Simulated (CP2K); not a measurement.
**C16H21B (SMILES C=C(C)[C@]12C[C@](B3/C=C\C=C/[C@H](C)/C=C\3)(C1)C2) at GFN2-xTB**

Aim: the energy difference between two shapes of C16H21B at GFN2-xTB, from 2 runs. 

Program for the calculation: CP2K 2026.2.

3 further runs of the same task are left out: 3 set aside as unsound or not needed.

### Step 1. The system as given

C16H21B has 38 atoms, charge 0, and is taken as a singlet. SMILES: `C=C(C)[C@]12C[C@](B3/C=C\C=C/[C@H](C)/C=C\3)(C1)C2`. Geometry: relaxed at GFN2-xTB. This is one conformer, not always the lowest.

Some bond lengths: C1–C2 1.325 Å, C2–C3 1.499 Å, C2–C4 1.482 Å, C4–C5 1.536 Å, C5–C6 1.559 Å, C6–B7 1.573 Å, B7–C8 1.543 Å, C8–C9 1.352 Å, C9–C10 1.440 Å, C10–C11 1.337 Å, C11–C12 1.495 Å, C12–C13 1.524 Å, C12–C14 1.500 Å, B7–C15 1.544 Å, C14–C15 1.337 Å, C4–C16 1.541 Å. Some angles: C1–C2–C3 123.2°, C1–C2–C4 121.7°, C3–C2–C4 115.2°, C2–C4–C5 127.8°, C2–C4–C16 127.1°, C2–C4–C17 127.0°, C5–C4–C16 87.1°, C5–C4–C17 87.2°, C16–C4–C17 87.0°, C4–C5–C6 75.2°.

### Step 2. Energy and gradient at GFN2-xTB

The input, run.inp:

```
&GLOBAL
   PROJECT run
   RUN_TYPE ENERGY_FORCE
   PRINT_LEVEL MEDIUM
&END
&FORCE_EVAL
   METHOD QUICKSTEP
   &DFT
      CHARGE 0
      MULTIPLICITY 1
      &QS
         METHOD XTB
         EPS_DEFAULT 1.0E-10
         &XTB
            GFN_TYPE TBLITE
            &TBLITE
               METHOD GFN2
            &END
            CHECK_ATOMIC_CHARGES F
         &END
      &END
      &POISSON
         PERIODIC NONE
         POISSON_SOLVER ANALYTIC
      &END
      &SCF
         SCF_GUESS ATOMIC
         EPS_SCF 1.0E-07
         MAX_SCF 150
         ADDED_MOS 2
         &DIAGONALIZATION
            ALGORITHM STANDARD
         &END
         &MIXING
            METHOD DIRECT_P_MIXING
            ALPHA 0.4
         &END
         &SMEAR ON
            METHOD FERMI_DIRAC
            ELECTRONIC_TEMPERATURE [K] 300
         &END
      &END
      &PRINT
         &MOMENTS
            PERIODIC F
            REFERENCE COM
            MAX_MOMENT 1
         &END
         &MO ON
            ENERGIES T
            OCCUPATION_NUMBERS T
            NDIGITS 6
            &EACH
               QS_SCF 0
            &END
            ADD_LAST NUMERIC
         &END
         &HIRSHFELD OFF
         &END
      &END
   &END
   &SUBSYS
      &CELL
         ABC [angstrom] 21.4 15.6 14.1
         PERIODIC NONE
      &END
      &COORD
         UNIT bohr
         C     -8.9037848     2.0979928     2.1158508
         C     -7.8999434     0.7366530     0.2704198
         C     -9.4397300    -0.4715056    -1.7774197
         C     -5.1382598     0.3065325     0.0951666
         C     -3.0815386     1.1832142     1.9455675
         C     -1.6256180    -0.2590815    -0.1696029
         B      1.3206729    -0.6507272    -0.2460801
         C      2.3532948    -2.8059220     1.4245700
         C      4.5372702    -4.1285225     1.3125849
         C      6.7919780    -3.6302773    -0.1262526
         C      7.8818398    -1.3855472    -0.5267612
         C      6.8597814     1.0759912     0.4110154
         C      8.9377810     2.9825358     0.9951487
         C      5.2151528     1.8685612    -1.7574831
         C      2.8306586     1.0853075    -2.0398460
         C     -3.7629171    -2.2598857     0.0122454
         C     -3.3628243     1.1544337    -2.0555874
         H     -7.7523936     2.9427193     3.5650061
         H    -10.9095401     2.4203990     2.2482639
         H     -8.8304067     0.2180366    -3.6191657
         H     -9.1718235    -2.5129956    -1.7497730
         H    -11.4375485    -0.0590728    -1.5390119
         H     -2.7313346     3.2063361     2.0661321
         H     -3.0782694     0.3226896     3.8135240
         H      0.9736058    -3.6146870     2.7165569
         H      4.6558127    -5.8769727     2.3891429
         H      7.7710641    -5.3051226    -0.7872788
         H      9.6138683    -1.2847492    -1.6092719
         H      5.6897575     0.7441175     2.0809664
         H     10.1040821     3.3221196    -0.6650135
         H     10.1445790     2.2846033     2.5061170
         H      8.1152777     4.7698010     1.5906959
         H      6.1192922     3.0741120    -3.1458082
         H      1.8243605     1.8237936    -3.6682041
         H     -3.8487485    -3.3964426     1.7246585
         H     -4.0540295    -3.4281522    -1.6560426
         H     -3.0761907     3.1819397    -2.2527803
         H     -3.6353228     0.2677175    -3.8922500
      &END
      &TOPOLOGY
         &CENTER_COORDINATES
         &END
      &END
   &END
   &PRINT
      &FORCES ON
      &END
   &END
&END
```

On the command line:

```console
$ OMP_NUM_THREADS=1 cp2k.psmp -i run.inp -o run.out
```

Log:

```text
CP2K| version string:                                       CP2K version 2026.2
[...]
 GLOBAL| Method name                                                        CP2K
[...]
 GLOBAL| Run type                                                   ENERGY_FORCE
[...]
                             - Atoms:                                         38
[...]
                             - Spherical basis functions:                     89
[...]
 Number of electrons:                                                         88
[...]
  *** SCF run converged in    18 steps ***
[...]
  Fermi energy:                                                -0.30005173396839
[...]
 TB_DIPOLE| Moment [Debye]          1.80524194      -0.18165631      -0.22831090
 TB_DIPOLE| Derivative [a.u.]       0.00000000       0.00000000       0.00000000
[...]
 ENERGY| Total FORCE_EVAL ( QS ) energy [hartree]            -46.043886245619134
 FORCES| Atomic forces [hartree/bohr]
 FORCES|   Atom     x               y               z               |f|
 FORCES|      1  1.26766538E-05 -1.14393058E-05  2.50846081E-06   1.72582631E-05
 FORCES|      2 -1.79082343E-05 -4.31437529E-06  1.93436003E-05   2.67113003E-05
 FORCES|      3  3.56847498E-05 -1.15007120E-05 -2.30920060E-06   3.75632820E-05
 FORCES|      4 -2.04572820E-05 -3.89451426E-05  5.32616904E-06   4.43124428E-05
 FORCES|      5  9.15789673E-06  3.59256664E-05 -2.18779208E-05   4.30483914E-05
 FORCES|      6  5.34667250E-06 -1.68987745E-05  4.28537867E-06   1.82351298E-05
 FORCES|      7 -1.11434925E-05 -1.62409526E-05 -1.57106831E-05   2.51946726E-05
 FORCES|      8  6.20008215E-06  1.16059315E-05  2.03227270E-05   2.42105741E-05
 FORCES|      9  1.46506187E-05  9.69122967E-06 -2.14539228E-05   2.77278085E-05
 FORCES|     10 -1.48335799E-05 -5.59734769E-06  1.17026829E-05   1.97057905E-05
 FORCES|     11  4.57862729E-06 -2.69651615E-06 -1.09052259E-07   5.31478312E-06
 FORCES|     12  1.01473111E-05 -1.31480498E-05  8.39987317E-06   1.86117438E-05
 FORCES|     13  1.02771039E-06 -1.46409141E-05 -1.73745055E-05   2.27439222E-05
[...]
```

Run time: 1.1 s. Hardware: 1 thread of AMD EPYC 9R14 (Zen 4), shared host; peak memory 0.19 GiB.

### Step 3. The distorted shape at the same level

The input, calc.inp:

```
&GLOBAL
  PROJECT calc
  RUN_TYPE ENERGY_FORCE
  PRINT_LEVEL MEDIUM
&END GLOBAL

&FORCE_EVAL
  METHOD QUICKSTEP
  &DFT
    CHARGE 0
    MULTIPLICITY 1
    &QS
      METHOD XTB
      EPS_DEFAULT 1.0E-10
      &XTB
        GFN_TYPE TBLITE
        &TBLITE
          METHOD GFN2
        &END TBLITE
        CHECK_ATOMIC_CHARGES F
      &END XTB
    &END QS
    &POISSON
      PERIODIC NONE
      POISSON_SOLVER ANALYTIC
    &END POISSON
    &SCF
      SCF_GUESS ATOMIC
      EPS_SCF 1.0E-07
      MAX_SCF 150
      ADDED_MOS 2
      &DIAGONALIZATION
        ALGORITHM STANDARD
      &END DIAGONALIZATION
      &MIXING
        METHOD DIRECT_P_MIXING
        ALPHA 0.4
      &END MIXING
      &SMEAR ON
        METHOD FERMI_DIRAC
        ELECTRONIC_TEMPERATURE [K] 300
      &END SMEAR
    &END SCF
    &PRINT
      &MOMENTS
        PERIODIC F
        REFERENCE COM
        MAX_MOMENT 1
      &END MOMENTS
      &MO ON
        ENERGIES T
        OCCUPATION_NUMBERS T
        NDIGITS 6
        &EACH
          QS_SCF 0
        &END EACH
        ADD_LAST NUMERIC
      &END MO
      &HIRSHFELD OFF
      &END HIRSHFELD
    &END PRINT
  &END DFT
  &SUBSYS
    ! box in angstrom
    &CELL
      ABC [angstrom] 21.4 15.6 14
      PERIODIC NONE
    &END CELL
    &COORD
      UNIT bohr
      C     -9.0534870     2.1161909     2.1205807
      C     -7.8656127     0.7090838     0.3360632
      C     -9.2948844    -0.3427604    -1.6418186
      C     -5.0861790     0.4032940     0.0183474
      C     -2.9442387     1.2814176     1.8800451
      C     -1.8162876    -0.1968017    -0.1834263
      B      1.2893507    -0.7000472    -0.1745956
      C      2.2911474    -2.7638851     1.4926682
      C      4.5353333    -4.2435690     1.2791745
      C      6.8826377    -3.7275358    -0.0694285
      C      7.8782701    -1.3997126    -0.4526669
      C      6.9070907     1.2039370     0.4751131
      C      8.8034479     2.9642036     0.9982422
      C      5.2300363     1.8549722    -1.8284083
      C      2.7712380     1.1010111    -2.0031040
      C     -3.8030115    -2.3176149    -0.0125742
      C     -3.1694789     1.1572626    -2.1356608
      H     -7.8094708     2.6642852     3.4426690
      H    -10.9406714     2.4480174     2.3667327
      H     -8.6820594     0.1606229    -3.5462941
      H     -9.1829106    -2.6798376    -1.7878888
      H    -11.2868579    -0.1096570    -1.5099800
      H     -2.7144706     3.1941984     2.0096822
      H     -3.1561866     0.2525411     3.8716690
      H      0.9615720    -3.4694616     2.7727101
      H      4.6332985    -5.8320576     2.5599213
      H      7.7577849    -5.1220932    -0.9221051
      H      9.5194916    -1.2509458    -1.5760769
      H      5.6971104     0.7900151     2.0479132
      H     10.1994698     3.4374685    -0.5194158
      H     10.1636047     2.3628039     2.3899555
      H      8.2716714     4.7854102     1.5825568
      H      6.1529331     3.0931642    -3.0397265
      H      1.8522170     1.9728816    -3.6530485
      H     -3.9056066    -3.3012268     1.6947366
      H     -4.0959568    -3.3534910    -1.5452177
      H     -3.0561671     3.2256208    -2.3868431
      H     -3.6394746     0.1959381    -3.7479297
    &END COORD
    &TOPOLOGY
      &CENTER_COORDINATES
      &END CENTER_COORDINATES
    &END TOPOLOGY
  &END SUBSYS
  &PRINT
    &FORCES ON
    &END FORCES
  &END PRINT
&END FORCE_EVAL
```

On the command line:

```console
$ OMP_NUM_THREADS=1 cp2k.psmp calc.inp > calc.out
```

Log:

```text
CP2K| version string:                                       CP2K version 2026.2
[...]
 GLOBAL| Method name                                                        CP2K
[...]
 GLOBAL| Run type                                                   ENERGY_FORCE
[...]
                             - Atoms:                                         38
[...]
                             - Spherical basis functions:                     89
[...]
 Number of electrons:                                                         88
[...]
  *** SCF run converged in    18 steps ***
[...]
  Fermi energy:                                                -0.30464240969116
[...]
 TB_DIPOLE| Moment [Debye]          1.91526327      -0.09264898      -0.37705030
 TB_DIPOLE| Derivative [a.u.]       0.00000000       0.00000000       0.00000000
[...]
 ENERGY| Total FORCE_EVAL ( QS ) energy [hartree]            -45.926186156973827
 FORCES| Atomic forces [hartree/bohr]
 FORCES|   Atom     x               y               z               |f|
 FORCES|      1  4.27770335E-02 -4.20086561E-02 -4.86042474E-02   7.71814398E-02
 FORCES|      2 -1.15284341E-03  3.86281370E-02  2.92480377E-02   4.84655520E-02
 FORCES|      3 -2.33861691E-02 -9.02020862E-02 -6.12025062E-02   1.11485766E-01
 FORCES|      4 -1.25541847E-02 -5.67809793E-03  2.43434463E-02   2.79723386E-02
 FORCES|      5 -6.29476423E-02 -6.03611007E-02  4.71494158E-02   9.91409883E-02
 FORCES|      6  1.34812903E-01 -5.43993209E-02  7.60548530E-03   1.45573515E-01
 FORCES|      7 -1.52092237E-02  2.67358880E-02 -2.53157409E-02   3.98373560E-02
 FORCES|      8  6.84360448E-02 -2.86561521E-02 -1.96385377E-02   7.67485468E-02
 FORCES|      9 -3.08687888E-02  3.98128066E-02  1.33184726E-02   5.21087652E-02
 FORCES|     10 -5.85066883E-02  8.65714701E-02  3.27606530E-02   1.09503025E-01
 FORCES|     11 -2.11393321E-02  1.21124797E-02  1.24265284E-02   2.73496277E-02
 FORCES|     12 -5.94088738E-02 -7.99717859E-02 -4.61656568E-02   1.09800586E-01
 FORCES|     13  9.53609724E-02  4.68273121E-02 -2.03016949E-03   1.06257394E-01
[...]
```

Wall time 1.1 s (1 thread of AMD EPYC 9R14 (Zen 4), shared host); peak memory 0.19 GiB.

### Step 4. Outcome

At GFN2-xTB:

```
                                                  quantity          value
                                 first shape: total energy   -46.04389 Eh
    first shape: dipole moment (from atomic charges alone)         1.83 D
                                  first shape: HOMO energy      -10.02 eV
                                  first shape: LUMO energy       -7.30 eV
                                first shape: HOMO–LUMO gap        2.71 eV
                            first shape: dispersion energy  -93.42 kJ/mol
                     first shape: largest force on an atom     0.002 eV/Å
                             distorted shape: total energy   -45.92619 Eh
distorted shape: dipole moment (from atomic charges alone)         1.95 D
                              distorted shape: HOMO energy       -9.36 eV
                              distorted shape: LUMO energy       -7.43 eV
                            distorted shape: HOMO–LUMO gap        1.93 eV
                        distorted shape: dispersion energy  -93.31 kJ/mol
                 distorted shape: largest force on an atom     7.486 eV/Å
                    energy change with the atoms displaced       3.203 eV
```

In words: With the atoms displaced the energy rises by 3.20 eV (309 kJ/mol). The dipole (first shape) comes from point charges on the atoms alone, without atomic dipoles, so it is partial. The dipole (distorted shape) comes from point charges on the atoms alone, without atomic dipoles, so it is partial.
